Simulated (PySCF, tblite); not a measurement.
# C₅H₇BrSi₂: geometry, infrared bands and NMR shifts

Wanted: the infrared bands and NMR shifts of C₅H₇BrSi₂ (`CC#C[SiH2]C#C[SiH2]Br`), by calculation.

The runs use tblite 0.8.0 and PySCF 2.14.0, with density-fitted response routines of our own; the level of theory stands in each step. All values are computed, except where a source is named. Atoms are numbered from 0 throughout.

### 1 Starting geometry

15 atoms, charge 0, multiplicity 1; geometry from: force field or distance geometry start.

Bonds of the start (Å): C0–C1 1.46, C1–C2 1.23, C2–Si3 1.83, Si3–C4 1.83, C4–C5 1.22, C5–Si6 1.82, Si6–Br7 2.25, C0–H8 1.13, C0–H9 1.12, C0–H10 1.10, Si3–H11 1.48, Si3–H12 1.47, Si6–H13 1.49, Si6–H14 1.49.

### 2 Relaxing the molecule with GFN2-xTB

What the job is given:

```
{"job": {"kind": "relax", "xc": "GFN2-xTB", "basis": "xTB"}, "charge": 0, "multiplicity": 1}
C     -3.456300    -1.557200    -0.300100
C     -2.486300    -0.462300    -0.279100
C     -1.668000     0.449600    -0.243000
Si    -0.494400     1.851300    -0.229500
C      1.167800     1.090800    -0.175200
C      2.279300     0.594800    -0.178400
Si     3.960700    -0.113900    -0.170700
Br     3.817600    -2.361400    -0.192600
H     -4.009500    -1.544400     0.682800
H     -4.251300    -1.392300    -1.067200
H     -2.928000    -2.503500    -0.472600
H     -0.731900     2.675500     0.981000
H     -0.611100     2.634000    -1.464300
H      4.671200     0.260400    -1.422200
H      4.735900     0.386900     1.003400
```

Launch:

```bash
> OMP_NUM_THREADS=1 python probes_run.py task.json out
```

The driver reads the jobs from task.json and runs them one after another.

The program printed:

```text
step      E/eV     max force
  0    -591.22094    2.445
  1    -591.19414    4.941
  2    -591.33077    0.564
  3    -591.34493    0.436
  4    -591.34891    1.022
  5    -591.36094    0.227
  6    -591.36556    0.250
  7    -591.37268    0.255
  8    -591.37474    0.141
  9    -591.37647    0.098
 10    -591.37777    0.122
 11    -591.37923    0.127
 12    -591.38025    0.097
 13    -591.38082    0.063
 14    -591.38115    0.051
 15    -591.38146    0.045
 16    -591.38177    0.052
 17    -591.38205    0.057
 18    -591.38225    0.043
 19    -591.38242    0.035
 20    -591.38259    0.036
 21    -591.38275    0.051
 22    -591.38288    0.051
 23    -591.38300    0.040
 24    -591.38315    0.040
 25    -591.38333    0.059
 26    -591.38352    0.054
 27    -591.38368    0.032
 28    -591.38377    0.020
 29    -591.38384    0.024
 30    -591.38390    0.030
 31    -591.38397    0.025
 32    -591.38405    0.021
 33    -591.38414    0.028
 34    -591.38424    0.028
 35    -591.38433    0.027
 36    -591.38438    0.019
 37    -591.38442    0.019
 38    -591.38445    0.019
 39    -591.38451    0.030
 40    -591.38459    0.034
 41    -591.38467    0.033
 42    -591.38473    0.022
 43    -591.38478    0.021
 44    -591.38483    0.022
 45    -591.38489    0.023
 46    -591.38494    0.019
 47    -591.38496    0.011
 48    -591.38498    0.015
 49    -591.38501    0.017
 50    -591.38504    0.024
 51    -591.38509    0.023
 52    -591.38512    0.013
 53    -591.38514    0.011
 54    -591.38516    0.012
 55    -591.38518    0.014
 56    -591.38521    0.011
 57    -591.38523    0.011
 58    -591.38525    0.013
 59    -591.38528    0.021
 60    -591.38532    0.025
 61    -591.38535    0.017
 62    -591.38537    0.010
 63    -591.38539    0.011
 64    -591.38542    0.021
 65    -591.38550    0.039
 66    -591.38564    0.055
 67    -591.38582    0.054
 68    -591.38596    0.030
 69    -591.38603    0.017
 70    -591.38607    0.016
 71    -591.38614    0.026
 72    -591.38626    0.038
 73    -591.38639    0.033
 74    -591.38647    0.020
 75    -591.38651    0.019
 76    -591.38653    0.017
 77    -591.38657    0.018
 78    -591.38660    0.014
 79    -591.38663    0.013
 80    -591.38664    0.012
 81    -591.38667    0.017
 82    -591.38672    0.027
 83    -591.38680    0.030
 84    -591.38687    0.020
 85    -591.38690    0.009
```

Hardware: 1 thread of Arm Neoverse N1, shared host.

Relaxation path: (not every step is listed) (the energy doesn't fall at every step)

```tsv
step	energy from step 0 (eV)	largest force (eV/Å)
0	0.0000	2.4451
1	0.0268	4.9413
2	-0.1098	0.5636
3	-0.1240	0.4359
4	-0.1280	1.0216
5	-0.1400	0.2272
6	-0.1446	0.2500
7	-0.1517	0.2549
8	-0.1538	0.1414
15	-0.1605	0.0455
22	-0.1619	0.0511
29	-0.1629	0.0241
36	-0.1634	0.0187
43	-0.1638	0.0213
50	-0.1641	0.0240
57	-0.1643	0.0107
64	-0.1645	0.0206
71	-0.1652	0.0264
78	-0.1657	0.0137
80	-0.1657	0.0124
81	-0.1657	0.0172
82	-0.1658	0.0266
83	-0.1659	0.0297
84	-0.1659	0.0202
85	-0.1660	0.0093
```

Close pairs (by a distance rule), those that changed most:

```tsv
bond	before (Å)	after (Å)	change (Å)
C0–H8	1.128	1.090	-0.038
Si6–H14	1.493	1.456	-0.037
Si6–H13	1.487	1.456	-0.031
Si3–C4	1.829	1.859	+0.030
C0–H9	1.117	1.090	-0.027
C1–C2	1.226	1.205	-0.020
C0–C1	1.463	1.444	-0.019
Si6–Br7	2.252	2.235	-0.017
```

The final coordinates are the input of the step that follows.

### 3 Harmonic vibrations with GFN2-xTB

What the job is given:

```
{"job": {"kind": "ir", "xc": "GFN2-xTB", "basis": "xTB"}, "charge": 0, "multiplicity": 1}
C     -3.351770    -1.577646    -0.277113
C     -2.458899    -0.442670    -0.271095
C     -1.713787     0.504833    -0.269723
Si    -0.545699     1.927447    -0.237572
C      1.159128     1.187201    -0.237278
C      2.263061     0.690763    -0.227503
Si     3.914536    -0.116403    -0.196492
Br     3.543126    -2.320099    -0.145163
H     -3.876732    -1.644626     0.675855
H     -4.083206    -1.473636    -1.078401
H     -2.782708    -2.493893    -0.433514
H     -0.700036     2.702772     1.000057
H     -0.681141     2.756065    -1.442015
H      4.669599     0.125628    -1.417906
H      4.640114     0.182253     1.030296
```

The program printed:

```text
mode    cm-1     km/mol
  1     -18.5      0.08
  2       6.3      5.25
  3      19.5      1.51
  4      61.2      1.98
  5     108.0      3.03
  6     141.8      4.17
  7     152.9      9.44
  8     219.6     16.86
  9     239.0      0.25
 10     296.8      8.37
 11     311.1      0.12
 12     323.7      8.13
 13     390.8     29.48
 14     454.9      4.89
 15     476.9      5.12
 16     491.4    249.24
 17     553.1      3.07
 18     564.9     14.63
 19     580.8      0.11
 20     689.6    660.37
 21     731.5    485.05
 22     764.4    144.38
 23     775.2    282.61
 24     874.0    347.89
 25    1014.0      4.88
 26    1015.2      5.28
 27    1113.7      4.34
 28    1383.4      3.38
 29    1447.5      6.69
 30    1448.1      7.00
 31    2205.8    424.85
 32    2223.3    273.70
 33    2249.2      9.13
 34    2314.2    326.00
 35    2325.2    340.15
 36    2329.8    108.03
 37    3002.0     18.19
 38    3004.0     19.58
 39    3010.3     19.64
```

The strongest bands and the atoms that carry them (share of the mass-weighted mode):

```tsv
cm⁻¹	km/mol	atoms
690	660.4	H11 25 %, H12 24 %, H14 20 %, H13 19 %
732	485.1	H14 26 %, H13 26 %, H11 15 %, H12 15 %
775	282.6	H11 32 %, H12 32 %, H14 15 %, H13 15 %
874	347.9	C4 36 %, C5 34 %, Si6 17 %, Si3 12 %
2206	424.9	H11 56 %, H12 40 %
2223	273.7	H12 57 %, H11 41 %
2314	326.0	H14 48 %, H13 47 %
2325	340.1	C1 50 %, C2 44 %
```

### 4 NMR shieldings: PBE0/pcSseg-1

Same as in step 3 but for these lines:

```diff
@@ -1,2 +1,2 @@
-{"job": {"kind": "ir", "xc": "GFN2-xTB", "basis": "xTB"}, "charge": 0, "multiplicity": 1}
+{"job": {"kind": "nmr", "xc": "PBE0", "basis": "pcSseg-1"}, "charge": 0, "multiplicity": 1}
 C     -3.351770    -1.577646    -0.277113
```

Method: GIAO PBE0/pcSseg-1 NMR shielding, non-relativistic, gas phase.

The program printed:

```text
coarse grid: 63360 points
cycle   1  E = -3346.6539230992  dE = -4.443e-01  |g| = 8.320e-01  |ddm| = 4.025e+00
cycle   2  E = -3346.6478574246  dE =  6.066e-03  |g| = 5.997e-01  |ddm| = 1.277e+00
cycle   3  E = -3346.7142615268  dE = -6.640e-02  |g| = 2.389e-01  |ddm| = 8.030e-01
cycle   4  E = -3346.7250309061  dE = -1.077e-02  |g| = 1.308e-01  |ddm| = 2.561e-01
cycle   5  E = -3346.7293006899  dE = -4.270e-03  |g| = 1.834e-02  |ddm| = 1.047e-01
cycle   6  E = -3346.7293593033  dE = -5.861e-05  |g| = 8.267e-03  |ddm| = 1.859e-02
cycle   7  E = -3346.7293753991  dE = -1.610e-05  |g| = 2.591e-03  |ddm| = 7.060e-03
cycle   8  E = -3346.7293769537  dE = -1.555e-06  |g| = 4.915e-04  |ddm| = 2.522e-03
final grid: 130576 points
cycle   9  E = -3346.7293776142  dE =  4.514e-09  |g| = 5.852e-04  |ddm| = 2.427e-03
cycle  10  E = -3346.7293774852  dE =  1.290e-07  |g| = 9.197e-04  |ddm| = 1.429e-03
cycle  11  E = -3346.7293776891  dE = -2.038e-07  |g| = 2.586e-04  |ddm| = 8.331e-04
cycle  12  E = -3346.7293777064  dE = -1.735e-08  |g| = 2.363e-05  |ddm| = 2.057e-04
cycle  13  E = -3346.7293777065  dE = -1.355e-10  |g| = 8.597e-06  |ddm| = 2.245e-05
converged SCF energy = -3346.7293777065

GIAO shielding tensors (ppm)
atom      isotropic    diamagn.    paramagn.     s11        s22        s33       span
  0 C      180.772     251.920     -71.147    172.179    172.394    197.744     25.565
  1 C       70.906     274.869    -203.963    -26.365    -24.781    263.866    290.231
  2 C      109.371     259.406    -150.035     26.260     32.314    269.538    243.278
  3 Si     443.402     883.104    -439.702    437.488    440.574    452.144     14.656
  4 C       66.507     265.621    -199.114    -26.391    -25.999    251.912    278.303
  5 C       75.049     266.042    -190.994    -24.277    -14.472    263.894    288.171
  6 Si     396.412     880.062    -483.650    375.600    380.542    433.093     57.493
  7 Br    2718.718    3127.792    -409.074   2507.339   2759.502   2889.314    381.975
  8 H       29.595      27.503       2.093     24.732     27.680     36.375     11.643
  9 H       29.609      25.512       4.097     24.656     27.654     36.518     11.863
 10 H       29.500      32.110      -2.611     24.264     28.473     35.761     11.497
 11 H       26.964      29.006      -2.042     23.488     25.414     31.989      8.500
 12 H       26.998      28.409      -1.410     23.494     25.423     32.079      8.585
 13 H       26.315      26.694      -0.379     21.783     24.609     32.554     10.771
 14 H       26.301      27.109      -0.807     21.771     24.610     32.522     10.751
```

Wall time 91 s (1 thread of Arm Neoverse N1, shared host); peak memory 0.91 GiB.

The references, computed at this level on geometries of the same kind, shield at (ppm): ¹H TMS 31.72, ¹³C TMS 186.9, ²⁹Si TMS 349.2, ⁷⁹Br HBr 2622. Their shielding less the atom's gives the shift. The references are single molecules in the gas phase. Atoms listed in one row are averaged.

```tsv
atoms	environment	σ (ppm)	δ (ppm)	δ scaled to CDCl3
C4	alkyne carbon	66.5	120.4	115.6
C1	alkyne carbon	70.9	116.0	111.3
C5	alkyne carbon	75.0	111.9	107.3
C2	alkyne carbon	109.4	77.6	73.8
C0	propargylic methyl carbon	180.8	6.2	4.1
H13, H14	hydrogen on a silicon bonded to C, Br	26.31	5.41	–
H11, H12	hydrogen on a silicon bonded to 2 C	26.98	4.74	–
H8, H9, H10	hydrogen on a propargylic methyl carbon	29.57	2.15	2.13
Si6	silicon bonded to C, Br, 2 H	396.4	-47.3	–
Si3	silicon bonded to 2 C, 2 H	443.4	-94.2	–
Br7	bromine bonded to Si	2719	-97	–
```

The scaled column applies a straight-line fit of computed shieldings to shifts measured in CDCl3, with any fitted terms for Cl, Br or S neighbours (root-mean-square error 0.16 ppm for H, 1.9 ppm for C).

The run also stored atomic charges by several schemes (e):

```tsv
atoms	Mulliken	IAO	Hirshfeld	ESP fit
C0	-0.16	-0.44	-0.09	-0.55
C1	-0.08	0.02	-0.01	0.27
C2	-0.45	-0.39	-0.19	-0.50
Si3	0.70	0.81	0.38	0.64
C4	-0.26	-0.28	-0.13	-0.31
C5	-0.30	-0.33	-0.15	0.01
Si6	0.75	0.76	0.36	0.15
Br7	-0.37	-0.26	-0.12	-0.15
```

Mayer bond orders: C0–C1 1.18, C1–C2 2.52, C2–Si3 1.02, Si3–C4 0.92, C4–C5 2.49, C5–Si6 0.97, Si6–Br7 0.93.

The fields below are evaluated on a grid from the run's orbitals.

Frontier orbitals at PBE0/pcSseg-1, with the share of their density that lies nearest to each atom:

```tsv
orbital	energy (eV)	lies on
HOMO	-7.86	C1, C2 about 33 % each; C4, C5 about 8 % each; Br7 7 %
LUMO	-1.16	C4, C5 about 21 % each; Si6 17 %; Br7 12 %
```

ELF in a plane through or near 9 of the atoms.

Values, 10 rows by 14 columns:
```
0.00 0.00 0.00 0.00 0.00 0.00 0.00 0.00 0.00 0.00 0.00 0.00 0.00 0.00
0.00 0.00 0.00 0.00 0.00 0.00 0.00 0.02 0.01 0.00 0.00 0.00 0.00 0.00
0.00 0.00 0.00 0.00 0.00 0.01 0.11 0.42 0.16 0.00 0.00 0.00 0.00 0.00
0.00 0.00 0.00 0.01 0.39 0.60 0.85 0.56 0.67 0.43 0.13 0.00 0.00 0.00
0.00 0.00 0.06 0.14 0.70 0.85 0.55 0.41 0.29 0.87 0.41 0.01 0.00 0.00
0.00 0.01 0.38 0.27 0.95 0.69 0.54 0.06 0.76 0.49 0.71 0.38 0.02 0.00
0.00 0.01 0.18 0.11 0.54 0.04 0.01 0.00 0.11 0.34 0.21 0.47 0.02 0.00
0.00 0.00 0.22 0.74 0.53 0.82 0.13 0.00 0.00 0.97 0.99 0.06 0.00 0.00
0.00 0.00 0.35 0.83 0.68 0.58 0.04 0.00 0.00 0.00 0.01 0.00 0.00 0.00
0.00 0.00 0.00 0.12 0.13 0.02 0.00 0.00 0.00 0.00 0.00 0.00 0.00 0.00
```
The map spans 14.5 Å across and 10.9 Å up, centred on the molecule. Atoms in the plane (x, y in Å): C0 (3.6, -1.0), C1 (2.5, -0.1), C2 (1.6, 0.8), Si3 (0.2, 2.0), C4 (-1.3, 1.0), C5 (-2.3, 0.3), Si6 (-3.9, -0.7), Br7 (-3.1, -2.8), H10 (3.1, -2.0).

log10 of the density (e/Å³) in the same plane.

Ten even steps from ' ' (-4.0) to '@' (2.4):
```
                                                        
                          ......                        
                      ....::::::::..                    
                    ..::----==----::..                  
                ..::::--====++====--::..                
            ..::::----====++**++==----::..              
          ..::----==++++++**@@**++====--::..            
      ....::--====++****************++==--::..          
    ..::----==++******%%**++++**####**++==--::..        
  ..::--====++++**@@****++====++****##**++==--::..      
  ..::--==++**********++==----==++**@@****++==--::      
  ..::--++**%%##++++====--::----==++****##**++==::..    
  ..::--==++++++++====--::..::::--==++******++==::..    
    ..::--==++****++==--::    ..::--++****++==--::      
      ::--++**%%%%**++--::      ..::==++++==--::..      
      ::--++**##%%**++--::        ..------::::..        
      ..--==++****++==--::          ........            
        ::--========--::..                              
        ..::::----::::..                                
            ........                                    
```
The map spans 14.5 Å across and 10.9 Å up, centred on the molecule. Atoms in the plane (x, y in Å): C0 (3.6, -1.0), C1 (2.5, -0.1), C2 (1.6, 0.8), Si3 (0.2, 2.0), C4 (-1.3, 1.0), C5 (-2.3, 0.3), Si6 (-3.9, -0.7), Br7 (-3.1, -2.8), H10 (3.1, -2.0).

On the surface of density 0.002 e/bohr³ the electrostatic potential runs from -0.91 V near C4 to 1.34 V near H13.

### 5 Outcome

| quantity | value |
| --- | --- |
| strongest single infrared mode (GFN2-xTB) | 690 cm⁻¹, 660 km/mol |
| zero-point energy (GFN2-xTB) | 56.2 kcal/mol |
| ¹³C shifts against TMS (PBE0/pcSseg-1) | 120.4, 116.0, 111.9, 77.6, 6.2 ppm |
| ¹H shifts against TMS (PBE0/pcSseg-1, means over atoms taken as alike) | 5.41, 4.74, 2.15 ppm |
| ²⁹Si shifts against TMS (PBE0/pcSseg-1) | -47.3, -94.2 ppm |
| ⁷⁹Br shifts against HBr (PBE0/pcSseg-1) | -97 ppm |
| surface potential, least and greatest | -0.91 V and 1.34 V |

**Reading.** Over 85 steps the energy fell by 0.166 eV; of the close pairs, C0–H8 changed most, 1.128 to 1.090 Å. The lowest mode is slightly imaginary (18i cm⁻¹), a soft motion within the noise of the Hessian, so the minimum is not strictly shown. The strongest single mode, at 690 cm⁻¹, is spread over several atoms, H11, H12, H14, H13 among them. Unscaled tight-binding wavenumbers are off by several per cent, some by more. Its intensities can rank the bands wrongly. At PBE0/pcSseg-1: Shielding is most anisotropic at Br7 (span 382 ppm, paramagnetic term -409 ppm). By nearest atom (PBE0/pcSseg-1), the HOMO sits on C1, C2 about 33 % each; C4, C5 about 8 % each and the LUMO on C4, C5 about 21 % each; Si6 17 %. Spin-orbit coupling is left out, which matters for shieldings and couplings at and beside the heavy atoms.
